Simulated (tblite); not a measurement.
# CH6BNO (SMILES BOCN): GFN2-xTB

Aim: the energy change on altering one bond length of CH6BNO at GFN2-xTB, from 2 runs. 

The calculation is run with tblite 0.8.0.

31 further runs of the same task are left out: 31 set aside as unsound or not needed.

## 1. The molecule

The species is CH6BNO (10 atoms), meant as a singlet with charge 0. SMILES: `BOCN`. Geometry: optimised at GFN2-xTB. This is one conformer, not always the lowest.

Bond lengths: B1–O2 1.322 Å, O2–C3 1.422 Å, C3–N4 1.431 Å, B1–H5 1.182 Å, B1–H6 1.172 Å, C3–H7 1.098 Å, C3–H8 1.097 Å, N4–H9 1.014 Å, N4–H10 1.015 Å. Some angles: B1–O2–C3 124.8°, O2–C3–N4 112.8°, O2–B1–H5 122.1°, O2–B1–H6 115.6°, O2–C3–H7 110.1°, O2–C3–H8 107.0°, N4–C3–H7 108.7°, N4–C3–H8 108.6°, C3–N4–H9 110.6°, C3–N4–H10 110.7°.

## 2. Vibrational wavenumbers at GFN2-xTB

molecule.xyz

```xyz
10
start geometry
B     -0.534838     1.649891     0.151854
O     -0.223155     0.476447     0.675614
C     -0.291126    -0.764481    -0.014802
N      0.994810    -1.359240    -0.214113
H     -0.939510     1.757099    -0.953743
H     -0.381944     2.575111     0.854011
H     -0.771527    -0.627209    -0.992276
H     -0.897111    -1.441218     0.599648
H      1.460809    -1.508899     0.674040
H      1.583593    -0.757501    -0.780233
```

calc.py

```python
import json
import numpy as np
from tblite.interface import Calculator
from tblite.interface import symbols_to_numbers
from ase.data import atomic_masses

symbols = list(map(str, np.loadtxt("molecule.xyz", skiprows=2, usecols=0, dtype=str, ndmin=1)))
numbers = np.array(symbols_to_numbers(symbols))
positions = np.loadtxt("molecule.xyz", skiprows=2, usecols=(1, 2, 3), ndmin=2) / 0.529177210903

calc = Calculator("GFN2-xTB", numbers, positions, charge=0, uhf=0)
calc.set("verbosity", 0)
calc.set("accuracy", 0.01)
res = calc.singlepoint()
h = 0.005  # bohr
n = positions.size
H, D = np.zeros((n, n)), np.zeros((n, 3))
for a in range(n):
    g, d = [], []
    for sign in (1, -1):
        x = positions.ravel().copy()
        x[a] += sign * h
        calc.update(x.reshape(-1, 3))
        y = calc.singlepoint()
        g.append(y.get('gradient').ravel())
        d.append(y.get('dipole'))
    H[a], D[a] = (g[0] - g[1]) / (2 * h), (d[0] - d[1]) / (2 * h)
mass = np.repeat(atomic_masses[numbers], 3)
H = (H + H.T) / 2 / np.sqrt(np.outer(mass, mass))
# project out translations and rotations
com = positions - atomic_masses[numbers] @ positions / atomic_masses[numbers].sum()
T = [np.tile(v, len(numbers)) for v in np.eye(3)] + [np.cross(com, v).ravel() for v in np.eye(3)]
U, sv, _ = np.linalg.svd((np.array(T) * np.sqrt(mass)).T)
Q = U[:, (sv > 1e-3 * sv.max()).sum():]
w, V = np.linalg.eigh(Q.T @ H @ Q)
freq = np.sign(w) * np.sqrt(np.abs(w)) * 5140.487
inten = (((Q @ V).T / np.sqrt(mass)) @ D) ** 2
inten = inten.sum(axis=1) * 974.88
print(f"E = {res.get('energy'):.8f} Eh, max gradient {np.abs(res.get('gradient')).max():.2e} Eh/bohr")
print("mode   frequency/cm^-1   IR/(km/mol)")
for i, (v, s) in enumerate(zip(freq, inten), 1):
    print(f"{i:4d} {v:14.2f} {s:14.3f}")
zpe = freq[freq > 0].sum() / 2 / 219474.63
print(f"imaginary modes: {(freq < -10).sum()}, zero-point energy {zpe:.6f} Eh = {zpe * 27.211386:.4f} eV")
out = {k: np.asarray(res.get(k)).tolist() for k in ("energy", "gradient", "charges", "dipole", "orbital-energies", "orbital-occupations")}
out.update(symbols=symbols, positions=(positions * 0.529177210903).tolist(), frequencies=freq.tolist(), intensities=inten.tolist(), zpe=zpe)
json.dump(out, open("results.json", "w"))
```

Command:

```
$ python calc.py
```

What it wrote:

```text
E = -13.44969534 Eh, max gradient 2.14e-05 Eh/bohr
mode   frequency/cm^-1   IR/(km/mol)
   1          56.77          0.275
   2         309.94         26.761
   3         345.25         18.716
   4         408.57         20.818
   5         532.04         18.198
   6         860.63         12.996
   7         889.34        132.375
   8         910.57          8.452
   9         942.47        227.938
  10         986.79        195.393
  11        1128.25         33.255
  12        1161.00         11.411
  13        1189.22         12.257
  14        1299.70        111.240
  15        1311.27         25.011
  16        1362.53        141.631
  17        1458.99          1.613
  18        1565.65         35.987
  19        2524.44        178.110
  20        2634.27        166.938
  21        2902.26         48.310
  22        2925.96         38.042
  23        3396.28          4.331
  24        3426.24          1.868
imaginary modes: 0, zero-point energy 0.078662 Eh = 2.1405 eV
```

It took 0.57 s on 1 thread of Intel Xeon at 2.70GHz, shared host.

## 3. The distorted shape: energy and gradient at GFN2-xTB

job.py

```python
import json
import numpy as np
from tblite.interface import Calculator
from tblite.interface import symbols_to_numbers

geometry = """
B     -0.049033     2.183163    -0.333839
O      0.323017     1.016673     0.164731
C      0.230537    -0.227647    -0.516759
N      1.503047    -0.856387    -0.695649
H     -0.525643     2.283033    -1.410969
H      0.128637     3.110383     0.359841
H     -0.235913    -0.086327    -1.500439
H     -0.904160    -1.409630     0.585070
H      1.953957    -1.010687     0.199441
H      2.114317    -0.274667    -1.258719
"""
lines = [l.split() for l in geometry.strip().splitlines()]
symbols = [l[0] for l in lines]
numbers = np.array(symbols_to_numbers(symbols))
positions = np.array([l[1:4] for l in lines], float) / 0.52917721

xtb = Calculator("GFN2-xTB", numbers, positions, charge=0, uhf=0)
xtb.set("accuracy", 0.1)
xtb.add("spin-polarization", 1.0)
res = xtb.singlepoint()

print(f"Energy: {res.get('energy') * 627.5095:.8f} kcal/mol")
eps = np.atleast_2d(res.get("orbital-energies")) * 27.211386
occ = np.atleast_2d(res.get("orbital-occupations"))
filled = occ.sum(axis=0) if eps.shape[0] == 1 else occ[0]
homo = np.nonzero(filled > 0.5)[0].max()
print("  MO   occupation   energy/eV")
for i in range(max(0, homo - 4), min(eps.shape[1], homo + 5)):
    print(f"{i + 1:4d} {filled[i]:10.4f} {eps[0, i]:12.4f}")
mu = res.get("dipole") * 2.541746
print(f"|mu|: {np.linalg.norm(mu):.4f} D, components " + " ".join(f"{c:.4f}" for c in mu))
q = res.get("charges")
g = res.get("gradient")
print("atom     charge      dE/dx        dE/dy        dE/dz   (Eh/bohr)")
for i, s in enumerate(symbols):
    print(f"{s:<2}{i + 1:<3} {q[i]:9.4f} {g[i, 0]:12.7f} {g[i, 1]:12.7f} {g[i, 2]:12.7f}")
print(f"gradient norm {np.linalg.norm(g):.6f} Eh/bohr")
out = {k: np.asarray(res.get(k)).tolist() for k in ("energy", "gradient", "charges", "dipole", "orbital-energies", "orbital-occupations")}
out.update(symbols=symbols, positions=(positions * 0.529177210903).tolist())
json.dump(out, open("results.json", "w"))
```

Command:

```
$ python job.py
```

What it wrote:

```text
------------------------------------------------------------
  cycle        total energy    energy error   density error
------------------------------------------------------------
      1     -13.17978340202  -1.3292137E+01   2.1364402E-01
      2     -13.28651313504  -1.0672973E-01   1.2868027E-01
      3     -13.26015939824   2.6353737E-02   8.8387989E-02
      4     -13.33999022854  -7.9830830E-02   1.9250386E-02
      5     -13.34153452942  -1.5443009E-03   7.5640592E-03
      6     -13.34145364675   8.0882675E-05   4.0340925E-03
      7     -13.34162609859  -1.7245185E-04   8.6411618E-04
      8     -13.34163080048  -4.7018906E-06   3.5299530E-04
      9     -13.34163172139  -9.2090648E-07   1.3302674E-04
     10     -13.34163174912  -2.7732947E-08   1.1101677E-04
     11     -13.34163201069  -2.6157069E-07   1.7883022E-05
     12     -13.34163201356  -2.8693172E-09   1.2492777E-05
     13     -13.34163201638  -2.8210518E-09   3.3082216E-06
     14     -13.34163201662  -2.3855051E-10   1.8845317E-07
------------------------------------------------------------

 total:                                   0.007 sec
Energy: -8372.00083593 kcal/mol
  MO   occupation   energy/eV
   8     1.0000     -13.2201
   9     1.0000     -12.8060
  10     1.0000     -11.6357
  11     1.0000     -11.0980
  12     1.0000     -10.8341
  13     0.0000      -8.0073
  14     0.0000      -5.5971
  15     0.0000       1.0014
  16     0.0000       1.4709
|mu|: 1.5476 D, components 1.3898 0.3119 -0.6052
atom     charge      dE/dx        dE/dy        dE/dz   (Eh/bohr)
B 1      0.3238    0.0034516   -0.0017420    0.0010135
O 2     -0.2912    0.0056017    0.0277957    0.0005057
C 3      0.1635    0.0000299    0.0036725   -0.0183500
N 4     -0.3167    0.0200832    0.0009862   -0.0125762
H 5     -0.1167   -0.0000982   -0.0000058   -0.0001496
H 6     -0.0848   -0.0009357    0.0002831    0.0003460
H 7      0.0549    0.0078998    0.0073718   -0.0082792
H 8     -0.0753   -0.0363921   -0.0382613    0.0357459
H 9      0.1706   -0.0009462   -0.0001828   -0.0011463
H 10     0.1719    0.0013062    0.0000826    0.0028902
gradient norm 0.077445 Eh/bohr
```

Run time: 0.24 s. Hardware: 1 thread of Intel Xeon at 2.70GHz, shared host.

## 4. What came out

At GFN2-xTB:

| quantity | value |
| --- | --- |
| first shape: total energy | -13.44970 Eh |
| first shape: dipole moment | 0.74 D |
| first shape: HOMO energy | -10.73 eV |
| first shape: LUMO energy | -5.46 eV |
| first shape: HOMO–LUMO gap | 5.27 eV |
| first shape: largest force on an atom | 0.001 eV/Å |
| first shape: lowest harmonic wavenumber | 57 cm⁻¹ |
| first shape: highest harmonic wavenumber | 3426 cm⁻¹ |
| first shape: zero-point energy | 206.5 kJ/mol |
| distorted shape: total energy | -13.34163 Eh |
| distorted shape: dipole moment | 1.55 D |
| distorted shape: HOMO energy | -10.83 eV |
| distorted shape: LUMO energy | -8.01 eV |
| distorted shape: HOMO–LUMO gap | 2.83 eV |
| distorted shape: largest force on an atom | 3.279 eV/Å |
| energy change with the C3–H8 bond stretched from 1.097 to 1.974 Å | 2.941 eV |

**Reading.** With the C3–H8 bond stretched from 1.097 to 1.974 Å the energy rises by 2.94 eV (284 kJ/mol). All 24 modes (first shape) are real, so the shape is a minimum at this level.
